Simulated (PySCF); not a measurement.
# KBe: basis, grid and Hamiltonian

Which parts of the numerical set-up matter for KBe? Each run edits the base script.

Computed with PySCF 2.14.0. Level: method and basis as typed in the scripts.

2 further runs of the same task are left out: 2 that didn't finish.

## (1) Starting geometry

KBe: 2 atoms, charge 0, spin multiplicity 2.

Bond lengths: K1–Be2 2.760 Å.

## (2) The base run

The input, input.py:

```python
from pyscf import gto, scf, mcscf

mol = gto.M(
    atom='K 0 0 0; Be 0 0 2.76',
    basis='sto-3g',
    charge=0,
    spin=1,
    verbose=4,
)
mf = scf.ROHF(mol)
mf.kernel()
mc = mcscf.CASSCF(mf, 6, 7)
mc.kernel()
mc.analyze()
mf.dip_moment()
print('orbital energies (hartree):', mf.mo_energy[..., max(0, mol.nelec[1]-3):mol.nelec[0]+3].round(4))
```

Launch:

```sh
OMP_NUM_THREADS=1 python input.py
```

The log of this run is left out.

It gives: E(SCF) = -607.427251 Eh, 13 cycles, E(CAS) − E(SCF) = -0.03455 Eh, μ = 4.63 D (of the SCF density).

The bond length is a typed value, not an optimised one.

## (3) Pcseg-1

Edit 1 changes basis set: sto-3g → pcseg-1.

Changes to input.py since step 2:

```diff
@@ -4,3 +4,3 @@
     atom='K 0 0 0; Be 0 0 2.76',
-    basis='sto-3g',
+    basis='pcseg-1',
     charge=0,
```

Launch:

```sh
OMP_NUM_THREADS=1 python input.py
```

Log:

```text
PySCF version 2.14.0

[INPUT] verbose = 4
[INPUT] num. atoms = 2
[INPUT] num. electrons = 23
[INPUT] charge = 0
[INPUT] spin (= nelec alpha-beta = 2S) = 1
[INPUT] symmetry False subgroup None
[INPUT] Mole.unit = angstrom
[INPUT] Symbol           X                Y                Z      unit          X                Y                Z       unit  Magmom
[INPUT]  1 K      0.000000000000   0.000000000000   0.000000000000 AA    0.000000000000   0.000000000000   0.000000000000 Bohr   0.0
[INPUT]  2 Be     0.000000000000   0.000000000000   2.760000000000 AA    0.000000000000   0.000000000000   5.215644103800 Bohr   0.0

nuclear repulsion = 14.5715463876522
number of shells = 5
number of NR pGTOs = 81
number of NR cGTOs = 33
basis = pcseg-1
ecp = {}

******** <class 'pyscf.scf.rohf.ROHF'> ********
method = ROHF
initial guess = minao
damping factor = 0
level_shift factor = 0
DIIS = <class 'pyscf.scf.diis.CDIIS'>
diis_start_cycle = 1
diis_space = 8
diis_damp = 0
SCF conv_tol = 1e-09
SCF conv_tol_grad = None
SCF max_cycles = 50
direct_scf = True
direct_scf_tol = 1e-13
num. doubly occ = 11  num. singly occ = 1
Set gradient conv threshold to 3.16228e-05
init E= -613.642651585286
  HOMO = -0.036396859168651  LUMO = 0.0409726226016599  gap/eV = 2.10533
cycle= 1 E= -613.600321228299  delta_E= 0.0423  |g|= 0.0413  |ddm|= 1.02
  HOMO = -0.057884625980661  LUMO = 0.0174011949993675  gap/eV = 2.04863
cycle= 2 E= -613.605124130983  delta_E= -0.0048  |g|= 0.0149  |ddm|= 0.445
  HOMO = -0.0521637508195855  LUMO = 0.0314292455430049  gap/eV = 2.27468
cycle= 3 E= -613.605529737465  delta_E= -0.000406  |g|= 0.00517  |ddm|= 0.128
  HOMO = -0.0492063313975504  LUMO = 0.0356337754197891  gap/eV = 2.30862
cycle= 4 E= -613.605637011601  delta_E= -0.000107  |g|= 0.00244  |ddm|= 0.0729
  HOMO = -0.0485226332440264  LUMO = 0.0368147098001024  gap/eV = 2.32215
cycle= 5 E= -613.605667025995  delta_E= -3e-05  |g|= 0.00127  |ddm|= 0.0293
  HOMO = -0.0486131924637028  LUMO = 0.0375933404402034  gap/eV = 2.34580
cycle= 6 E= -613.605677120584  delta_E= -1.01e-05  |g|= 0.000676  |ddm|= 0.0142
  HOMO = -0.048527728661472  LUMO = 0.0382968908291033  gap/eV = 2.36262
cycle= 7 E= -613.605680831365  delta_E= -3.71e-06  |g|= 0.000227  |ddm|= 0.0118
  HOMO = -0.0485655979028596  LUMO = 0.0385298805597388  gap/eV = 2.36999
cycle= 8 E= -613.605681122155  delta_E= -2.91e-07  |g|= 2.51e-05  |ddm|= 0.00406
  HOMO = -0.0485725048305568  LUMO = 0.0385241604951281  gap/eV = 2.37002
cycle= 9 E= -613.605681124453  delta_E= -2.3e-09  |g|= 5.29e-06  |ddm|= 0.000293
  HOMO = -0.048574434691004  LUMO = 0.0385298069241783  gap/eV = 2.37023
cycle= 10 E= -613.605681124557  delta_E= -1.05e-10  |g|= 8.46e-07  |ddm|= 9.54e-05
  HOMO = -0.0485739987225883  LUMO = 0.0385297478225476  gap/eV = 2.37021
Extra cycle  E= -613.60568112456  delta_E= -2.73e-12  |g|= 3.78e-07  |ddm|= 7.84e-06
converged SCF energy = -613.60568112456

******** <class 'pyscf.mcscf.mc1step.CASSCF'> ********
CAS (4e+3e, 6o), ncore = 8, nvir = 19
max_cycle_macro = 50
max_cycle_micro = 4
conv_tol = 1e-07
conv_tol_grad = None
orbital rotation max_stepsize = 0.02
orbital rotation threshold for CI restart = 0.01
augmented hessian ah_max_cycle = 30
augmented hessian ah_conv_tol = 1e-12
augmented hessian ah_linear dependence = 1e-14
augmented hessian ah_level shift = 1e-08
augmented hessian ah_start_tol = 2.5
augmented hessian ah_start_cycle = 3
augmented hessian ah_grad_trust_region = 3
kf_trust_region = 3
kf_interval = 4
ci_response_space = 4
ci_grad_trust_region = 3
with_dep4 0
natorb = False
canonicalization = True
sorting_mo_energy = False
ao2mo_level = 2
internal_rotation = False
******** <class 'pyscf.fci.direct_spin1.FCISolver'> ********
max. cycles = 50
conv_tol = 1e-08
davidson only = False
linear dependence = 1e-12
level shift = 0.001
max iter space = 12
nroots = 1
pspace_size = 400
spin = None
CASCI E = -613.618856171297  S^2 = 0.7500000
Set conv_tol_grad to 0.000316228
macro iter   1 ( 21 JK    4 micro), CASSCF E = -613.634768237857  dE = -1.59120666e-02  S^2 = 0.7500000
               |grad[o]|=0.0174  |grad[c]|=0.0171  |ddm|=0.106  |maxRot[o]|=0.301
macro iter   2 ( 10 JK    3 micro), CASSCF E = -613.635166571323  dE = -3.98333466e-04  S^2 = 0.7500000
               |grad[o]|=0.00693  |grad[c]|=0.00745  |ddm|=0.00651  |maxRot[o]|=0.0563
macro iter   3 (  4 JK    1 micro), CASSCF E = -613.635167153431  dE = -5.82107305e-07  S^2 = 0.7500000
               |grad[o]|=7.73e-05  |grad[c]|=0.00247  |ddm|=2.85e-05  |maxRot[o]|= 0.04
macro iter   4 (  1 JK    1 micro), CASSCF E = -613.635167153441  dE = -1.01181286e-11  S^2 = 0.7500000
               |grad[o]|=1.79e-05  |grad[c]|=2.57e-06  |ddm|=6.36e-06  |maxRot[o]|=    0
1-step CASSCF converged in   4 macro ( 36 JK   9 micro) steps
CASSCF canonicalization
Density matrix diagonal elements [1.99999294 1.99999294 1.8507086  0.9963473  0.07647911 0.07647911]
CASSCF energy = -613.635167153441
CASCI E = -613.635167153441  E(CI) = -11.4345642333394  S^2 = 0.7500000
Natural occ [1.99999301 1.99999301 1.85072679 0.9963291  0.07647904 0.07647904]
Natural orbital (expansion on meta-Lowdin AOs) in CAS space
               #1        #2        #3        #4        #5
0 K 1s           0.00000  -0.00000  -0.00063  -0.00133   0.00000
0 K 2s           0.00000  -0.00000  -0.00329  -0.00677   0.00000
0 K 3s           0.00000  -0.00000  -0.01015  -0.01884   0.00000
0 K 4s           0.00000  -0.00000   0.26771   0.92977  -0.00000
0 K 5s           0.00000   0.00000  -0.01251  -0.02097  -0.00000
0 K 2px         -0.00762   0.01609  -0.00000  -0.00000   0.00010
0 K 2py         -0.01609  -0.00762   0.00000   0.00000   0.00004
0 K 2pz          0.00000  -0.00000   0.00021  -0.00010   0.00000
0 K 3px          0.42790  -0.90362   0.00000   0.00000  -0.00409
0 K 3py          0.90362   0.42790  -0.00000  -0.00000  -0.00155
0 K 3pz         -0.00000   0.00000  -0.00145  -0.00246  -0.00000
0 K 4px          0.00213  -0.00449   0.00000  -0.00000   0.12182
0 K 4py          0.00449   0.00213  -0.00000   0.00000   0.04628
0 K 4pz         -0.00000   0.00000   0.01335  -0.03615   0.00000
0 K 3dxy         0.00000   0.00000   0.00000   0.00000   0.00000
0 K 3dyz         0.00366   0.00173  -0.00000   0.00000   0.00787
0 K 3dz^2       -0.00000   0.00000   0.03274   0.00729   0.00000
0 K 3dxz         0.00173  -0.00366   0.00000  -0.00000   0.02071
0 K 3dx2-y2      0.00000   0.00000   0.00000   0.00000  -0.00000
0 K 4dxy         0.00000   0.00000   0.00000   0.00000  -0.00000
0 K 4dyz         0.00260   0.00123  -0.00000   0.00000   0.07628
0 K 4dz^2       -0.00000   0.00000   0.03326   0.06370   0.00000
0 K 4dxz         0.00123  -0.00260   0.00000  -0.00000   0.20081
0 K 4dx2-y2     -0.00000   0.00000   0.00000   0.00000  -0.00000
1 Be 1s         -0.00000   0.00000   0.01000  -0.00029   0.00000
1 Be 2s          0.00000  -0.00000   0.96010  -0.27175  -0.00000
1 Be 3s          0.00000  -0.00000   0.01058  -0.14663  -0.00000
1 Be 2px         0.00135  -0.00285  -0.00000  -0.00000   0.90345
1 Be 2py         0.00285   0.00135   0.00000   0.00000   0.34320
1 Be 2pz         0.00000  -0.00000  -0.06080  -0.18411  -0.00000
1 Be 3px         0.00025  -0.00053  -0.00000  -0.00000  -0.04539
1 Be 3py         0.00053   0.00025   0.00000   0.00000  -0.01724
1 Be 3pz        -0.00000   0.00000   0.00254   0.00399   0.00000
               #6
0 K 1s          -0.00000
0 K 2s          -0.00000
0 K 3s          -0.00000
0 K 4s           0.00000
0 K 5s           0.00000
0 K 2px         -0.00004
0 K 2py          0.00010
0 K 2pz         -0.00000
0 K 3px          0.00155
0 K 3py         -0.00409
0 K 3pz          0.00000
0 K 4px         -0.04628
0 K 4py          0.12182
0 K 4pz         -0.00000
0 K 3dxy        -0.00000
0 K 3dyz         0.02071
0 K 3dz^2       -0.00000
0 K 3dxz        -0.00787
0 K 3dx2-y2      0.00000
0 K 4dxy        -0.00000
0 K 4dyz         0.20081
0 K 4dz^2       -0.00000
0 K 4dxz        -0.07628
0 K 4dx2-y2     -0.00000
1 Be 1s         -0.00000
1 Be 2s          0.00000
1 Be 3s          0.00000
1 Be 2px        -0.34320
1 Be 2py         0.90345
1 Be 2pz         0.00000
1 Be 3px         0.01724
1 Be 3py        -0.04539
1 Be 3pz        -0.00000
<mo_coeff-mcscf|mo_coeff-hf>  1      1        1.00000000
<mo_coeff-mcscf|mo_coeff-hf>  2      2        1.00000000
<mo_coeff-mcscf|mo_coeff-hf>  3      3        1.00000000
<mo_coeff-mcscf|mo_coeff-hf>  4      5        0.97906039
<mo_coeff-mcscf|mo_coeff-hf>  5      4        0.97906039
<mo_coeff-mcscf|mo_coeff-hf>  6      6        0.99992128
<mo_coeff-mcscf|mo_coeff-hf>  7      7        0.99999666
<mo_coeff-mcscf|mo_coeff-hf>  8      8        0.99965087
<mo_coeff-mcscf|mo_coeff-hf>  9      9        0.99985047
<mo_coeff-mcscf|mo_coeff-hf>  10     10       0.99985047
<mo_coeff-mcscf|mo_coeff-hf>  11     11       0.99935392
<mo_coeff-mcscf|mo_coeff-hf>  12     12       0.99843573
<mo_coeff-mcscf|mo_coeff-hf>  13     13       0.87682272
<mo_coeff-mcscf|mo_coeff-hf>  14     14       0.87682272
<mo_coeff-mcscf|mo_coeff-hf>  15     15       0.99890462
<mo_coeff-mcscf|mo_coeff-hf>  16     16       0.99943051
<mo_coeff-mcscf|mo_coeff-hf>  17     17       0.89245425
<mo_coeff-mcscf|mo_coeff-hf>  18     18       0.89245425
<mo_coeff-mcscf|mo_coeff-hf>  19     19       0.99974567
<mo_coeff-mcscf|mo_coeff-hf>  20     20       0.99887630
<mo_coeff-mcscf|mo_coeff-hf>  21     21       0.99887630
<mo_coeff-mcscf|mo_coeff-hf>  22     22       0.97731735
<mo_coeff-mcscf|mo_coeff-hf>  23     23       0.97731735
<mo_coeff-mcscf|mo_coeff-hf>  24     24       0.99982048
<mo_coeff-mcscf|mo_coeff-hf>  25     25       0.99995275
<mo_coeff-mcscf|mo_coeff-hf>  26     26       0.91414394
<mo_coeff-mcscf|mo_coeff-hf>  27     27       0.91414394
<mo_coeff-mcscf|mo_coeff-hf>  28     28       0.99997893
<mo_coeff-mcscf|mo_coeff-hf>  29     30       0.99898155
<mo_coeff-mcscf|mo_coeff-hf>  30     29       0.99898155
<mo_coeff-mcscf|mo_coeff-hf>  31     32       0.97779137
<mo_coeff-mcscf|mo_coeff-hf>  32     31       0.97779137
<mo_coeff-mcscf|mo_coeff-hf>  33     33       0.99998878
** Largest CI components **
  [alpha occ-orbitals] [beta occ-orbitals]            CI coefficient
  [0 1 2 3]            [0 1 2]                        -0.960741336473
  [0 1 3 4]            [0 1 4]                        -0.190153006951
  [0 1 3 5]            [0 1 5]                        -0.190153006951
 ** Mulliken pop on meta-lowdin orthogonal AOs  **
 ** Mulliken pop  **
pop of  0 K 1s            2.00000
pop of  0 K 2s            1.99994
pop of  0 K 3s            1.99959
pop of  0 K 4s            0.99495
pop of  0 K 5s            0.00078
pop of  0 K 2px           2.00000
pop of  0 K 2py           2.00000
pop of  0 K 2pz           2.00000
pop of  0 K 3px           1.99988
pop of  0 K 3py           1.99988
pop of  0 K 3pz           1.99960
pop of  0 K 4px           0.00135
pop of  0 K 4py           0.00135
pop of  0 K 4pz           0.00169
pop of  0 K 3dxy          0.00000
pop of  0 K 3dyz          0.00007
pop of  0 K 3dz^2         0.00210
pop of  0 K 3dxz          0.00007
pop of  0 K 3dx2-y2       0.00000
pop of  0 K 4dxy          0.00000
pop of  0 K 4dyz          0.00355
pop of  0 K 4dz^2         0.00615
pop of  0 K 4dxz          0.00355
pop of  0 K 4dx2-y2       0.00000
pop of  1 Be 1s           1.99998
pop of  1 Be 2s           1.77979
pop of  1 Be 3s           0.02166
pop of  1 Be 2px          0.07145
pop of  1 Be 2py          0.07145
pop of  1 Be 2pz          0.04078
pop of  1 Be 3px          0.00018
pop of  1 Be 3py          0.00018
pop of  1 Be 3pz          0.00005
 ** Mulliken atomic charges  **
charge of    0K =     -0.01447
charge of    1Be =      0.01447
Mulliken spin population analysis on meta-Lowdin AOs:
 ** Mulliken pop on meta-lowdin orthogonal AOs  **
 ** Mulliken pop  **
pop of  0 K 1s            0.00000
pop of  0 K 2s            0.00005
pop of  0 K 3s            0.00037
pop of  0 K 4s            0.87799
pop of  0 K 5s            0.00046
pop of  0 K 2px          -0.00000
pop of  0 K 2py          -0.00000
pop of  0 K 2pz           0.00000
pop of  0 K 3px           0.00000
pop of  0 K 3py           0.00000
pop of  0 K 3pz           0.00001
pop of  0 K 4px           0.00000
pop of  0 K 4py           0.00000
pop of  0 K 4pz           0.00127
pop of  0 K 3dxy          0.00000
pop of  0 K 3dyz          0.00000
pop of  0 K 3dz^2         0.00007
pop of  0 K 3dxz          0.00000
pop of  0 K 3dx2-y2       0.00000
pop of  0 K 4dxy          0.00000
pop of  0 K 4dyz          0.00000
pop of  0 K 4dz^2         0.00419
pop of  0 K 4dxz          0.00000
pop of  0 K 4dx2-y2       0.00000
pop of  1 Be 1s           0.00000
pop of  1 Be 2s           0.05975
pop of  1 Be 3s           0.02130
pop of  1 Be 2px          0.00000
pop of  1 Be 2py          0.00000
pop of  1 Be 2pz          0.03453
pop of  1 Be 3px         -0.00000
pop of  1 Be 3py         -0.00000
pop of  1 Be 3pz          0.00002
 ** Mulliken atomic charges  **
charge of    0K =     18.11560
charge of    1Be =      3.88440
spop of 0 K 1s          0.00000
spop of 0 K 2s          0.00005
spop of 0 K 3s          0.00037
spop of 0 K 4s          0.87799
spop of 0 K 5s          0.00046
spop of 0 K 2px        -0.00000
spop of 0 K 2py        -0.00000
spop of 0 K 2pz         0.00000
spop of 0 K 3px         0.00000
spop of 0 K 3py         0.00000
spop of 0 K 3pz         0.00001
spop of 0 K 4px         0.00000
spop of 0 K 4py         0.00000
spop of 0 K 4pz         0.00127
spop of 0 K 3dxy        0.00000
spop of 0 K 3dyz        0.00000
spop of 0 K 3dz^2       0.00007
spop of 0 K 3dxz        0.00000
spop of 0 K 3dx2-y2     0.00000
spop of 0 K 4dxy        0.00000
spop of 0 K 4dyz        0.00000
spop of 0 K 4dz^2       0.00419
spop of 0 K 4dxz        0.00000
spop of 0 K 4dx2-y2     0.00000
spop of 1 Be 1s         0.00000
spop of 1 Be 2s         0.05975
spop of 1 Be 3s         0.02130
spop of 1 Be 2px        0.00000
spop of 1 Be 2py        0.00000
spop of 1 Be 2pz        0.03453
spop of 1 Be 3px       -0.00000
spop of 1 Be 3py       -0.00000
spop of 1 Be 3pz        0.00002
Mulliken atomic spins:
spin of  0K =      0.88440
spin of  1Be =      0.11560
Dipole moment(X, Y, Z, Debye):  0.00000, -0.00000,  1.33862
orbital energies (hartree): [-0.9449 -0.9449 -0.3316 -0.0486  0.0385  0.0385  0.0404]
```

It took 2.3 s on 1 thread of Intel Xeon Platinum 8259CL at 2.50GHz, shared host.

Result: E(SCF) = -613.605681 Eh, 10 cycles, E(CAS) − E(SCF) = -0.02949 Eh, μ = 1.34 D (reversed against the base) (of the SCF density).

Natural occupations of the active orbitals: 2.00, 2.00, 1.85, 1.00, 0.08, 0.08. 1 lie more than 0.1 from a whole number, so several configurations matter.

(Continued in part 2 of 4.)
